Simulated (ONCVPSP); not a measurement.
# Pseudopotential generation for Th: ONCV, LDA (Perdew-Wang 92)

Do these settings give a usable potential? It is generated, then checked for transferability, scattering, ghosts and hardness.

Program: ONCVPSP 4.0.1. Reference atom: LDA (Perdew-Wang 92), scalar-relativistic, spherical and spin-unpolarised. All values are calculated.

### Step 1. Settings

The settings as typed:

| Property | Result |
| --- | --- |
| element | thorium (Th, Z = 90) |
| type | optimised norm-conserving Vanderbilt (ONCV) |
| frozen core | [Xe] 4f14 5d10 |
| valence charge | 12 |
| reference configuration | 5f1 6s2 6p6 6d1 7s2 |
| partial waves | 6s+7s: rc 2.40 bohr, ncon 4, nbas 7, qcut 5.9 1/bohr, 2 projectors; 6p: rc 3.25 bohr, ncon 4, nbas 9, qcut 3.9 1/bohr, 2 projectors, debl 1.8 Ha; 6d: rc 3.25 bohr, ncon 4, nbas 8, qcut 3.2 1/bohr, 2 projectors, debl 3 Ha; 5f: rc 2.10 bohr, ncon 4, nbas 8, qcut 7.5 1/bohr, 2 projectors, debl 3.8 Ha |
| local potential | polynomial inside 1.45 bohr (lpopt 5, dvloc0 4 Ha) |
| core correction | Teter function fitted to the true core (icmod 2), fcfact 0.6 |

### Step 2. Generation

Contents of Th.dat:

```
# ATOM AND REFERENCE CONFIGURATION
# atsym  z   nc   nv     iexc    psfile
  Th 90.00   13    5  -001012      upf
#
#   n    l    f
    1    0    2.00
    2    0    2.00
    2    1    6.00
    3    0    2.00
    3    1    6.00
    3    2   10.00
    4    0    2.00
    4    1    6.00
    4    2   10.00
    4    3   14.00
    5    0    2.00
    5    1    6.00
    5    2   10.00
    5    3    1.00
    6    0    2.00
    6    1    6.00
    6    2    1.00
    7    0    2.00
#
# PSEUDOPOTENTIAL AND OPTIMIZATION
# lmax
    3
#
#   l,   rc,      ep,       ncon, nbas, qcut
    0    2.40    0.00    4    7    5.90
    1    3.25    0.00    4    9    3.90
    2    3.25    0.00    4    8    3.20
    3    2.10    0.00    4    8    7.50
#
# LOCAL POTENTIAL
# lloc, lpopt,  rc(5),   dvloc0
    4    5    1.45    4.00
#
# VANDERBILT-KLEINMAN-BYLANDER PROJECTORs
# l, nproj, debl
    0    2    1.10
    1    2    1.80
    2    2    3.00
    3    2    3.80
#
# MODEL CORE CHARGE
# icmod, fcfact, rcfact
    2    0.60    0.85
#
# LOG DERIVATIVE ANALYSIS
# epsh1, epsh2, depsh
   -3.00    5.00    0.02
#
# OUTPUT GRID
# rlmax, drl
    6.00    0.01
#
# TEST CONFIGURATIONS
# ncnf
    4
# nvcnf
#   n    l    f
    5
    5    3    0.00
    6    0    2.00
    6    1    6.00
    6    2    2.00
    7    0    2.00
#
    5
    5    3    0.00
    6    0    2.00
    6    1    6.00
    6    2    2.00
    7    0    1.00
#
    5
    5    3    0.00
    6    0    2.00
    6    1    6.00
    6    2    2.00
    7    0    0.00
#
    6
    5    3    0.00
    6    0    2.00
    6    1    6.00
    6    2    2.00
    7    0    0.00
    7    1    2.00
#
```

Run with:

```console
$ oncvpsp.x < Th.dat > Th.out
```

The output, Th.out (without the consistency checks and plot data):

```text
ONCVPSP  (Optimized Norm-Conservinng Vanderbilt PSeudopotential)
scalar-relativistic version 4.0.1

#   n    l    f        energy (Ha)
    1    0    2.00    -4.0415981E+03
    2    0    2.00    -7.4936729E+02
    2    1    6.00    -6.2701625E+02
    3    0    2.00    -1.8767689E+02
    3    1    6.00    -1.5353800E+02
    3    2   10.00    -1.2295503E+02
    4    0    2.00    -4.7034083E+01
    4    1    6.00    -3.5876187E+01
    4    2   10.00    -2.4328028E+01
    4    3   14.00    -1.1953780E+01
    5    0    2.00    -1.0253897E+01
    5    1    6.00    -6.8465040E+00
    5    2   10.00    -3.1962419E+00
    5    3    1.00    -5.1916307E-02
    6    0    2.00    -1.6009270E+00
    6    1    6.00    -7.9177284E-01
    6    2    1.00    -9.1602123E-02
    7    0    2.00    -1.5541781E-01

Reference configufation results
  iterations    26
  all-electron total energy (Ha)   -2.64342505D+04

Begin loop to  construct optimized pseudo wave functions
and semi-local pseudopoentials for all angular momenta

Calculating optimized projector #   1

 for l=   0

    Fraction of norm inside rc  0.945006
    Optimizing pswf for qcut=   5.91 a_B^-1,  ecut=  17.43 Ha
    Residual kinetic energy error=  1.91D-07 Ha

    Energy error per electron        Cutoff
         Ha          eV             Ha
         0.01000     0.27211        8.24
         0.00100     0.02721       10.78
         0.00010     0.00272       12.87
         0.00001     0.00027       14.51

Calculating optimized projector #   2

 for l=   0

    Fraction of norm inside rc  0.071860
    Optimizing pswf for qcut=   5.91 a_B^-1,  ecut=  17.43 Ha
    Residual kinetic energy error=  1.48D-07 Ha

    Energy error per electron        Cutoff
         Ha          eV             Ha
         0.01000     0.27211        6.74
         0.00100     0.02721       10.10
         0.00010     0.00272       12.62
         0.00001     0.00027       14.53

   Wellstate for l =  1  n =  8
     eigenvalue =   1.0082
     asymptotic potential =   1.5082
     half-point radius =  5.1311

Calculating optimized projector #   1

 for l=   1

    Fraction of norm inside rc  0.963814
    Optimizing pswf for qcut=   3.90 a_B^-1,  ecut=   7.61 Ha
    Residual kinetic energy error=  5.71D-08 Ha

    Energy error per electron        Cutoff
         Ha          eV             Ha
         0.01000     0.27211        3.36
         0.00100     0.02721        4.54
         0.00010     0.00272        5.41
         0.00001     0.00027        6.29

Calculating optimized projector #   2

 for l=   1

    Fraction of norm inside rc  0.317180
    Optimizing pswf for qcut=   3.90 a_B^-1,  ecut=   7.61 Ha
    Residual kinetic energy error=  2.53D-05 Ha

    Energy error per electron        Cutoff
         Ha          eV             Ha
         0.01000     0.27211        3.49
         0.00100     0.02721        4.37
         0.00010     0.00272        5.82
         0.00001     0.00027       17.44

   Wellstate for l =  2  n = 10
     eigenvalue =   2.9084
     asymptotic potential =   3.4084
     half-point radius =  6.1359

Calculating optimized projector #   1

 for l=   2

    Fraction of norm inside rc  0.538091
    Optimizing pswf for qcut=   3.19 a_B^-1,  ecut=   5.10 Ha
    Residual kinetic energy error=  6.47D-05 Ha

    Energy error per electron        Cutoff
         Ha          eV             Ha
         0.01000     0.27211        2.85
         0.00100     0.02721        3.93
         0.00010     0.00272        5.23
         0.00001     0.00027       10.70

Calculating optimized projector #   2

 for l=   2

    Fraction of norm inside rc  0.156677
    Optimizing pswf for qcut=   3.19 a_B^-1,  ecut=   5.10 Ha
    Residual kinetic energy error=  8.05D-03 Ha

    Energy error per electron        Cutoff
         Ha          eV             Ha
         0.01000     0.27211        5.03
         0.00100     0.02721        5.73
         0.00010     0.00272       11.10
         0.00001     0.00027       22.19

   Wellstate for l =  3  n =  8
     eigenvalue =   3.7481
     asymptotic potential =   4.2481
     half-point radius =  3.9494

Calculating optimized projector #   1

 for l=   3

    Fraction of norm inside rc  0.728615
    Optimizing pswf for qcut=   7.49 a_B^-1,  ecut=  28.08 Ha
    Residual kinetic energy error=  2.98D-05 Ha

    Energy error per electron        Cutoff
         Ha          eV             Ha
         0.01000     0.27211       20.19
         0.00100     0.02721       23.72
         0.00010     0.00272       26.59
         0.00001     0.00027       46.08

Calculating optimized projector #   2

 for l=   3

    Fraction of norm inside rc  0.167247
    Optimizing pswf for qcut=   7.49 a_B^-1,  ecut=  28.08 Ha
    Residual kinetic energy error=  9.74D-04 Ha

    Energy error per electron        Cutoff
         Ha          eV             Ha
         0.01000     0.27211       23.88
         0.00100     0.02721       28.03
         0.00010     0.00272       69.92
         0.00001     0.00027       82.06

Construct Vanderbilt / Kleinmman-Bylander projectors

B matrix Hermiticity error, ll=   0
   1   2    1.3021E-04

  Orthonormal projector coefficients  7.0981E+00  9.2204E-01

B matrix Hermiticity error, ll=   1
   1   2   -1.7430E-04

  Orthonormal projector coefficients  4.1890E+00  5.8774E-01

B matrix Hermiticity error, ll=   2
   1   2   -9.5471E-05

  Orthonormal projector coefficients  3.8110E+00  5.7022E-01

B matrix Hermiticity error, ll=   3
   1   2    3.4729E-04

  Orthonormal projector coefficients -3.9828E+00 -1.2993E+00

Model core correction analysis
  based on d2Exc/dn_idn_j

d2excae - all-electron derivatives

   -1.289801D-02   -1.477134D-02   -1.298028D-02   -6.846258D-03
   -4.308644D-03
   -1.477111D-02   -2.082965D-02   -1.721953D-02   -5.288219D-03
   -1.863216D-03
   -1.298002D-02   -1.721949D-02   -1.851601D-02   -9.357207D-03
   -3.820484D-03
   -6.845843D-03   -5.288203D-03   -9.357086D-03   -1.486926D-02
   -1.456320D-02
   -4.307758D-03   -1.863188D-03   -3.820154D-03   -1.456033D-02
   -1.940893D-02

d2excps - pseudofunction derivatives with no core correction

   -2.621144D-02   -2.836041D-02   -2.192399D-02   -8.338391D-03
   -5.508519D-03
   -2.836009D-02   -3.240787D-02   -2.471478D-02   -6.860978D-03
   -2.944798D-03
   -2.192435D-02   -2.471549D-02   -2.219479D-02   -1.011124D-02
   -4.546839D-03
   -8.338100D-03   -6.861142D-03   -1.011115D-02   -1.523548D-02
   -1.468451D-02
   -5.507791D-03   -2.944927D-03   -4.546542D-03   -1.468165D-02
   -1.953012D-02

rms 2nd derivative error    6.272193E-03

amplitude prefactor, scale prefactor
   18.3260    1.0900

d2excps - pseudofunction derivatives with core correction

   -1.588847D-02   -1.760220D-02   -1.535448D-02   -7.602701D-03
   -4.495099D-03
   -1.760203D-02   -2.083911D-02   -1.755156D-02   -6.027649D-03
   -1.888021D-03
   -1.535430D-02   -1.755156D-02   -1.769083D-02   -9.547013D-03
   -3.913723D-03
   -7.602303D-03   -6.027659D-03   -9.546874D-03   -1.513390D-02
   -1.462476D-02
   -4.494219D-03   -1.887987D-03   -3.913391D-03   -1.462189D-02
   -1.942178D-02

rms 2nd derivative error    1.258924E-03

Pseudoatom total energy  -36.643134

Diagnostic tests using Vanderbilt-Kleinman-Bylander pseudopotentials
  1 or more projectors used as specified by nproj input data

   l    rcore       rmatch      e in        delta e   norm test  slope test

   0   2.4118242   2.4850525  -1.6009270   0.0000003   1.0001287   1.0001240
   0   2.4118242   2.4850525  -0.1554178   0.0000014   1.0000281   1.0000253

   1   3.2527051   3.3514643  -0.7917728   0.0000001   1.0000689   1.0000668
   1   3.2527051   3.3514643   1.0082271   0.0000041   1.0001095   1.0001095

   2   3.2527051   3.3514643  -0.0916021   0.0000000   1.0000131   1.0000151
   2   3.2527051   3.3514643   2.9083979   0.0000012   1.0001309   1.0001309

   3   2.1018034   2.1656188  -0.0519163   0.0000009   1.0000872   1.0000774
   3   2.1018034   2.1656188   3.7480837   0.0000370   1.0001771   1.0001771

 Testing for bound ghosts
   n   l    E NL Schr. Eq   E Basis Diag.   E Cutoff

   1   0       -1.600927       -1.600894     32.77
   2   0       -0.155416       -0.137423     32.77

   2   1       -0.791773       -0.791753     37.59

   3   2       -0.091602       -0.090651     32.52

   4   3       -0.051915       -0.049757     88.00

 Testing for highly-localized positive-energy ghosts
       l    <radius>/rc     E Basis Diag.   E Cutoff

       0        0.176627        0.518894     32.77  WARNING - GHOST(+)

Test configuration 0

   n   l     f        eae           eps        diff
   1   0  2.0000-4041.59814958
   2   0  2.0000 -749.36728892
   2   1  6.0000 -627.01624645
   3   0  2.0000 -187.67689044
   3   1  6.0000 -153.53800427
   3   2 10.0000 -122.95502871
   4   0  2.0000  -47.03408330
   4   1  6.0000  -35.87618727
   4   2 10.0000  -24.32802848
   4   3 14.0000  -11.95378049
   5   0  2.0000  -10.25389699
   5   1  6.0000   -6.84650396
   5   2 10.0000   -3.19624192
   5   3  1.0000   -0.05191631   -0.05191537    9.39D-07
   6   0  2.0000   -1.60092699   -1.60092673    2.63D-07
   6   1  6.0000   -0.79177284   -0.79177273    1.13D-07
   6   2  1.0000   -0.09160212   -0.09160211    1.72D-08
   7   0  2.0000   -0.15541781   -0.15541643    1.38D-06

    Total energies and differences
      AE_ref= -2.64342505D+04  AE_tst= -2.64342505D+04  dif=  0.00D+00
      PS_ref= -3.66431344D+01  PS_tst= -3.66431344D+01  dif=  1.42D-14
      PSP excitation error= -1.42D-14

Test configuration 1

   n   l     f        eae           eps        diff
   1   0  2.0000-4041.74244746
   2   0  2.0000 -749.51981930
   2   1  6.0000 -627.16801338
   3   0  2.0000 -187.84132150
   3   1  6.0000 -153.70237227
   3   2 10.0000 -123.11860242
   4   0  2.0000  -47.19645712
   4   1  6.0000  -36.03813182
   4   2 10.0000  -24.48988298
   4   3 14.0000  -12.11687405
   5   0  2.0000  -10.41316956
   5   1  6.0000   -7.00235313
   5   2 10.0000   -3.34303967
   6   0  2.0000   -1.69671610   -1.69710968   -3.94D-04
   6   1  6.0000   -0.86283675   -0.86655387   -3.72D-03
   6   2  2.0000   -0.11784541   -0.11681316    1.03D-03
   7   0  2.0000   -0.16785143   -0.16817351   -3.22D-04

    Total energies and differences
      AE_ref= -2.64342505D+04  AE_tst= -2.64342556D+04  dif= -5.09D-03
      PS_ref= -3.66431344D+01  PS_tst= -3.66519853D+01  dif= -8.85D-03
      PSP excitation error=  3.76D-03

Test configuration 2

   n   l     f        eae           eps        diff
   1   0  2.0000-4041.96795359
   2   0  2.0000 -749.74453424
   2   1  6.0000 -627.39272946
   3   0  2.0000 -188.06611678
   3   1  6.0000 -153.92716684
   3   2 10.0000 -123.34333997
   4   0  2.0000  -47.42126630
   4   1  6.0000  -36.26292909
   4   2 10.0000  -24.71465612
   4   3 14.0000  -12.34164937
   5   0  2.0000  -10.63768150
   5   1  6.0000   -7.22675541
   5   2 10.0000   -3.56718222
   6   0  2.0000   -1.91984152   -1.92053798   -6.96D-04
   6   1  6.0000   -1.08485997   -1.08867829   -3.82D-03
   6   2  2.0000   -0.32446354   -0.32306887    1.39D-03
   7   0  1.0000   -0.35685952   -0.35718334   -3.24D-04

    Total energies and differences
      AE_ref= -2.64342505D+04  AE_tst= -2.64339951D+04  dif=  2.55D-01
      PS_ref= -3.66431344D+01  PS_tst= -3.63910946D+01  dif=  2.52D-01
      PSP excitation error=  3.36D-03

Test configuration 3

psatom: WARNING lschvkbb convergence error n,l,iter=   4   3   3
ea(ii),et,emin,emax -5.191537E-02 -5.710690E-02 -5.710690E-02 -5.710690E-02
run_config: WARNING for fully non-local PS atom, stg. 1
 WARNING no output for configuration 4

Test configuration 4

psatom: WARNING lschvkbb convergence error n,l,iter=   4   3   3
ea(ii),et,emin,emax -5.191537E-02 -5.710690E-02 -5.710690E-02 -5.710690E-02
run_config: WARNING for fully non-local PS atom, stg. 1
 WARNING no output for configuration 5
```

Run time: 4.4 s. Hardware: 1 thread, shared host.

All-electron and pseudo partial waves u(r) = r·R(r), from the program's wave files:

```
r (bohr)    6p AE   6p PS
   0.163  -0.0574  0.0206
   0.325   0.2445  0.0794
   0.488  -0.2678  0.1704
   0.650  -0.4522  0.2825
   0.813  -0.2438  0.4049
   0.975   0.1050  0.5239
   1.138   0.4290  0.6298
   1.300   0.6608  0.7125
   1.463   0.7969  0.7678
   1.625   0.8523  0.7929
   1.788   0.8498  0.7895
   1.950   0.8093  0.7615
   2.113   0.7463  0.7141
   2.275   0.6728  0.6539
   2.438   0.5958  0.5862
   2.600   0.5210  0.5170
   2.763   0.4507  0.4493
   2.925   0.3870  0.3867
   3.088   0.3299  0.3298
   3.250   0.2800  0.2800
   3.413   0.2364  0.2364
   3.575   0.1991  0.1990
   3.738   0.1669  0.1669
   3.900   0.1398  0.1398
   4.063   0.1167  0.1167
   4.225   0.0973  0.0973
```

Densities times 4π (e/bohr³); a dash where the program caps the true core:

```
r (bohr)  pseudo valence  true core  model core
   0.163           0.208          –       59.17
   0.488           1.201          –       42.78
   0.813           2.865       45.7        21.9
   1.138            3.59      9.483       7.528
   1.463           2.845      1.549       1.545
   1.788           1.768     0.2411      0.1373
   2.113          0.9833    0.03756   0.0005602
   2.438          0.5278   0.005914     0.00127
   2.763          0.2922  0.0009431    9.12e-05
   3.088          0.1746  0.0001524   5.159e-05
   3.413          0.1133  2.489e-05   1.725e-05
   3.738         0.07779  4.077e-06   2.872e-06
   4.063         0.05497  6.817e-07    3.79e-06
```

### Step 3. Transferability, from the output's test configurations

2 tests gave no usable energy difference (5f0 6s2 6p6 6d2 7s0; 5f0 6s2 6p6 6d2 7s0 7p2).

Excitation and ionisation energies from 5f1 6s2 6p6 6d1 7s2, with the error of the potential.

```csv
valence configuration,charge,ΔE all-electron (eV),error AE − PS (meV)
5f0 6s2 6p6 6d2 7s2,0,-0.139,+102
5f0 6s2 6p6 6d2 7s1,+1,6.950,+91
```

### Step 4. Logarithmic derivatives

Taken from the files of the generation run. The phase is arctan(r·R′/R) of the radial function R, unwrapped, with energies in Ha. A pole is an energy at which the radial function vanishes at the test radius. The pseudo phase is shifted by a multiple of π to meet the all-electron one at the reference energy. Levels narrower than the energy grid can be missing from the poles. The last column is the largest difference on the grid between −0.5 and +0.5 Ha.

```tsv
channel	radius (bohr)	reference (Ha)	poles AE	poles PS	window around the reference with phases within 0.05 rad (Ha)	largest difference near zero (rad)
s	2.44	-0.16	-1.36, 3.37	-1.36, 3.34	below 0.5	0.001
p	3.29	-0.79	-0.71, 1.66	-0.71, 1.64, 2.72	below 2.2	0.012
d	3.29	-0.09	0.32, 2.81	0.32, 2.81	below 1.2	0.001
f	2.13	-0.05	0.39, 4.98	0.39	the whole range	0.002
```

Phases (rad) along the scan:

```
E (Ha)    p AE     p PS    f AE    f PS
 -2.98   1.417    1.417   1.335   1.335
 -2.54   1.399    1.399   1.310   1.310
 -2.10   1.372    1.372   1.274   1.275
 -1.66   1.327    1.327   1.221   1.222
 -1.22   1.206    1.205   1.125   1.127
 -0.78  -1.394   -1.394   0.889   0.891
 -0.34  -1.866   -1.867  -0.193  -0.190
  0.10  -2.447   -2.456  -1.358  -1.358
  0.54  -4.185   -4.188  -1.645  -1.643
  0.98  -4.552   -4.552  -1.826  -1.822
  1.42  -4.670   -4.671  -2.082  -2.071
  1.86  -4.744   -4.753  -2.754  -2.723
  2.30  -4.824   -4.941  -3.875  -3.858
  2.74  -4.991   -7.864  -4.315  -4.312
  3.18  -6.351   -8.048  -4.483  -4.482
  3.62  -7.584   -9.074  -4.572  -4.572
  4.06  -7.734  -10.717  -4.630  -4.630
  4.50  -7.795  -10.877  -4.673  -4.672
  4.94  -7.832  -10.938  -4.709  -4.707
```

### Step 5. Plane-wave cutoff and ghosts

From the same output: the cutoffs (Ha) at which the residual kinetic energy of the hardest occupied pseudo-wave falls to 1 and 0.1 mHa per electron are 24 Ha and 27 Ha.

The program's own ghost test: no bound ghost flagged; GHOST(+) flagged for s at 14.1 eV.

Cutoff (Ha) at which the first wave of each channel reaches a given error (Ha per electron):

```
  error     s    p     d     f
1.0e-02   8.2  3.4   2.8  20.2
3.2e-03   9.6  3.9   3.4  22.1
1.0e-03  10.8  4.5   3.9  23.7
3.2e-04  11.9  5.0   4.5  25.2
1.0e-04  12.9  5.4   5.2  26.6
3.2e-05  13.7  5.9   6.0  28.0
1.0e-05  14.5  6.3  10.7  46.1
```

### Step 6. What came out

| quantity | value |
| --- | --- |
| cutoffs for 1 and 0.1 mHa per electron, occupied waves | 24 Ha and 27 Ha |
| bound ghosts | none found |
| GHOST(+) flags | s at 14 eV |
| largest test error (AE − PS) | +102 meV, for 5f0 6s2 6p6 6d2 7s2 (2 tests unsolved) |
| largest phase difference near zero energy, channels read | 0.012 rad |
| rms error of d²Exc/dn², without and with the model core | 6.27 and 1.26 mHa |

**Reading.** The worst unpolarised test, 5f0 6s2 6p6 6d2 7s2, is off by 102 meV on 0.1 eV; by total energies transferability rates as poor. Of the tests 2 gave no usable energy difference, which is a warning in itself. It counts as of middling hardness, with 24 Ha needed at the looser tolerance. At the looser tolerance the 5f wave is the slowest; 6s needs 11 Ha. No bound ghost shows below the valence levels. Near zero energy the phases of the channels with partial waves agree within 0.012 rad. The program also flags highly localised states, GHOST(+) (s). All of this concerns the isolated atom, not yet a solid.
